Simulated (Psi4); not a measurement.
# HF/def2-SVP (core potential) run of C2H3IO (acetyl iodide)

Aim: the vertical ionisation energy of C2H3IO (acetyl iodide) at HF/def2-SVP (core potential), from 2 runs. 

The results are computed with Psi4 1.11.

4 further runs of the same task are left out: 4 that didn't finish.

## (1) The structure to begin with

The species is C2H3IO (7 atoms), meant as a singlet with charge 0. SMILES: `CC(=O)I`. Geometry: relaxed at PBE0-D4/def2-TZVP.

Bond lengths: C1–C2 1.492 Å, C2–O3 1.175 Å, C2–I4 2.199 Å, C1–H5 1.090 Å, C1–H6 1.091 Å, C1–H7 1.091 Å. Angles: C1–C2–O3 128.0°, C1–C2–I4 111.9°, O3–C2–I4 120.1°, C2–C1–H5 109.4°, C2–C1–H6 109.1°, C2–C1–H7 109.2°, H5–C1–H6 110.8°, H5–C1–H7 110.9°, H6–C1–H7 107.4°.

## (2) Energy and gradient at HF/def2-SVP (core potential)

Input file run.py:

```python
import numpy as np
from ase.calculators.psi4 import Psi4
from ase import Atoms

mol = Atoms(['C', 'C', 'O', 'I', 'H', 'H', 'H'], positions=[
    [0.277370, 0.648510, 0.166290],
    [-0.028820, -0.802950, 0.010000],
    [0.563400, -1.718600, 0.448230],
    [-1.828630, -1.133420, -1.209190],
    [1.171460, 0.766400, 0.779250],
    [0.422220, 1.091970, -0.820090],
    [-0.576990, 1.148110, 0.625510],
])
calc = Psi4(atoms=mol, method='hf', basis='def2-SVP', memory='1600MB', num_threads=1, charge=0, multiplicity=1, label='c2h3io')
calc.psi4.set_options({'puream': True, 'e_convergence': 1e-09, 'd_convergence': 1e-08, 'scf_type': 'pk'})
mol.calc = calc

forces = mol.get_forces()
print(f'energy: {mol.get_potential_energy():.6f} eV')
print('forces / eV A^-1')
print(np.round(forces, 5))
```

Started as:

```console
$ python run.py
```

c2h3io.dat, cut to the lines that bear on the results:

```text
[...]
    !!!  WARNING: ECP capability is in beta. Please check occupations closely.  !!!
[...]
  Running in c1 symmetry.
[...]
  Nuclear repulsion =  172.521789795814897
[...]
  Multiplicity = 1
[...]
  Nalpha       = 24
  Nbeta        = 24
[...]
    Number of basis functions: 83
[...]
   @RHF iter   1:  -448.72568677502630   -3.82343e+00   6.07624e-03 ADIIS/DIIS
[...]
   @RHF iter  14:  -448.87429142341125   -1.33582e-11   8.87236e-09 DIIS
[...]
    Orbital Energies [Eh]
    ---------------------
    Doubly Occupied:
       1A    -20.603578     2A    -11.407756     3A    -11.276723
       4A     -7.734702     5A     -5.590604     6A     -5.579559
       7A     -5.578891     8A     -2.285984     9A     -2.281316
      10A     -2.280609    11A     -2.269362    12A     -2.269353
      13A     -1.446472    14A     -1.050033    15A     -0.909607
      16A     -0.760862    17A     -0.675218    18A     -0.663686
      19A     -0.645798    20A     -0.577726    21A     -0.555217
      22A     -0.405097    23A     -0.376472    24A     -0.373361
[...]
  @RHF Final Energy:  -448.87429142341125
   => Energetics <=
    Nuclear Repulsion Energy =            172.5217897958148967
    One-Electron Energy =               -1067.5961905292306255
    Two-Electron Energy =                 446.2001093100044500
    Total Energy =                       -448.8742914234112504
[...]
 Multipole Moments:
 ------------------------------------------------------------------------------------
     Multipole            Electronic (a.u.)      Nuclear  (a.u.)        Total (a.u.)
 ------------------------------------------------------------------------------------
 L = 1.  Multiply by 2.5417464519 to convert [e a0] to [Debye]
 Dipole X            :        -43.6191458           43.7940681            0.1749223
 Dipole Y            :        -14.0668120           15.2296697            1.1628577
 Dipole Z            :        -29.3205672           29.3973936            0.0768264
 Magnitude           :                                                    1.1784474
[...]
  -Total Gradient:
     Atom            X                  Y                   Z
    ------   -----------------  -----------------  -----------------
       1       -0.000931558053    -0.007196433785    -0.000344953445
       2       -0.016579464429     0.031158246918    -0.012484692117
       3        0.018740145076    -0.028240111511     0.013832099839
       4        0.000463495363     0.002312621477     0.000247829822
       5        0.001043727872     0.000718884624     0.000694176209
       6       -0.000928957803     0.000597840751    -0.001576976689
       7       -0.001807388026     0.000648951527    -0.000367483620
[...]
```

Standard output:

```text
energy: -12214.491620 eV
forces / eV A^-1
[[ 0.0479   0.37006  0.01774]
 [ 0.85255 -1.60222  0.64199]
 [-0.96366  1.45216 -0.71128]
 [-0.02383 -0.11892 -0.01274]
 [-0.05367 -0.03697 -0.0357 ]
 [ 0.04777 -0.03074  0.08109]
 [ 0.09294 -0.03337  0.0189 ]]
```

It took 8.1 s on 1 thread of Intel Xeon 6975P-C (Granite Rapids), shared host; peak memory 0.29 GiB.

## (3) The doublet cation

Input file c2h3io.dat:

```
memory 1.6 GB

molecule {
  1 2
  C      0.52415334     1.22550629     0.31424256
  C     -0.05446191    -1.51735559     0.01889726
  O      1.06467170    -3.24768332     0.84703194
  I     -3.45560988    -2.14185338    -2.28503793
  H      2.21373857     1.44828610     1.47256908
  H      0.79788016     2.06352424    -1.54974550
  H     -1.09035308     2.16961346     1.18204259
  units bohr
  symmetry c1
}

set {
  basis def2-SVP
  reference uhf
  puream true
  e_convergence 1e-09
  d_convergence 1e-08
  scf_type pk
  maxiter 100
}

e_tot, wfn = gradient('scf', return_wfn=True)
oeprop(wfn, 'QUADRUPOLE', 'WIBERG_LOWDIN_INDICES', 'MULLIKEN_CHARGES', title='SCF')
```

Started as:

```console
$ psi4 -i c2h3io.dat -o c2h3io.out -n 1
```

c2h3io.out, cut to the lines that bear on the results:

```text
[...]
    !!!  WARNING: ECP capability is in beta. Please check occupations closely.  !!!
[...]
  Running in c1 symmetry.
[...]
  Nuclear repulsion =  172.521789890691878
[...]
  Multiplicity = 2
[...]
  Nalpha       = 24
  Nbeta        = 23
[...]
    Number of basis functions: 83
[...]
   @UHF iter   1:  -448.41765566315917   -3.52294e+00   5.47102e-03 ADIIS/DIIS
[...]
   @UHF iter  30:  -448.54133883617078   -2.08615e-11   7.07518e-09 DIIS
[...]
   @S^2 Observed:                7.616436820E-01
[...]
  @UHF Final Energy:  -448.54133883617078
   => Energetics <=
    Nuclear Repulsion Energy =            172.5217898906918776
    One-Electron Energy =               -1055.4432264045071861
    Two-Electron Energy =                 434.3800976776444713
    Total Energy =                       -448.5413388361707803
  UHF NO Occupations:
  HONO-2 :   22  A 1.9982040
  HONO-1 :   23  A 1.9961557
[...]
  -Total Gradient:
     Atom            X                  Y                   Z
    ------   -----------------  -----------------  -----------------
       1        0.012197745429    -0.011270986385     0.008841715204
       2       -0.089173844360     0.045226783158    -0.062664016678
       3        0.055202356591    -0.048219889253     0.039506455411
       4        0.024430748295     0.010886598745     0.016325389451
       5        0.001735570680     0.004093647411     0.001018200924
       6       -0.003001142713    -0.000297641160    -0.000321441115
       7       -0.001391433923    -0.000418512516    -0.002706303198
[...]
 Multipole Moments:
 ------------------------------------------------------------------------------------
     Multipole            Electronic (a.u.)      Nuclear  (a.u.)        Total (a.u.)
 ------------------------------------------------------------------------------------
 L = 1.  Multiply by 2.5417464519 to convert [e a0] to [Debye]
 Dipole X            :        -43.6200052           43.7940680            0.1740629
 Dipole Y            :        -13.9986720           15.2296696            1.2309976
 Dipole Z            :        -29.3238164           29.3973935            0.0735772
 Magnitude           :                                                    1.2454182
 L = 2.  Multiply by 1.3450342976 to convert [e a0^2] to [Debye ang]
 Quadrupole XX       :       -271.4590474          244.5210679          -26.9379795
 Quadrupole XY       :        -58.1154019           62.9242286            4.8088267
[...]
```

It took 6.3 s on 1 thread of Intel Xeon 6975P-C (Granite Rapids), shared host; peak memory 0.28 GiB.

## (4) Results

At HF/def2-SVP (core potential):

| quantity | value |
| --- | --- |
| singlet C2H3IO: total energy | -448.87429 Eh |
| singlet C2H3IO: dipole moment | 3.00 D |
| singlet C2H3IO: HOMO energy | -10.16 eV |
| singlet C2H3IO: LUMO energy | 2.62 eV |
| singlet C2H3IO: HOMO–LUMO gap | 12.78 eV |
| singlet C2H3IO: largest force on an atom | 1.925 eV/Å |
| doublet cation: total energy | -448.54134 Eh |
| doublet cation: HOMO energy (highest over α and β) | -17.21 eV |
| doublet cation: LUMO energy (lowest over α and β) | -8.01 eV |
| doublet cation: ⟨S²⟩ | 0.762 |
| doublet cation: largest force on an atom | 6.068 eV/Å |
| vertical ionisation energy (to the doublet cation) | 9.060 eV |

What this shows: Removing an electron at fixed nuclei costs 9.06 eV (209 kcal/mol). The largest force (singlet C2H3IO) is 1.93 eV/Å: the shape isn't a stationary point for this species at this level. The negative HOMO energy of the first species, 10.16 eV, lies 1.10 eV above that difference. Mulliken charges (doublet cation) run from -0.16 on O3 to +0.69 on I4; they depend strongly on the basis.
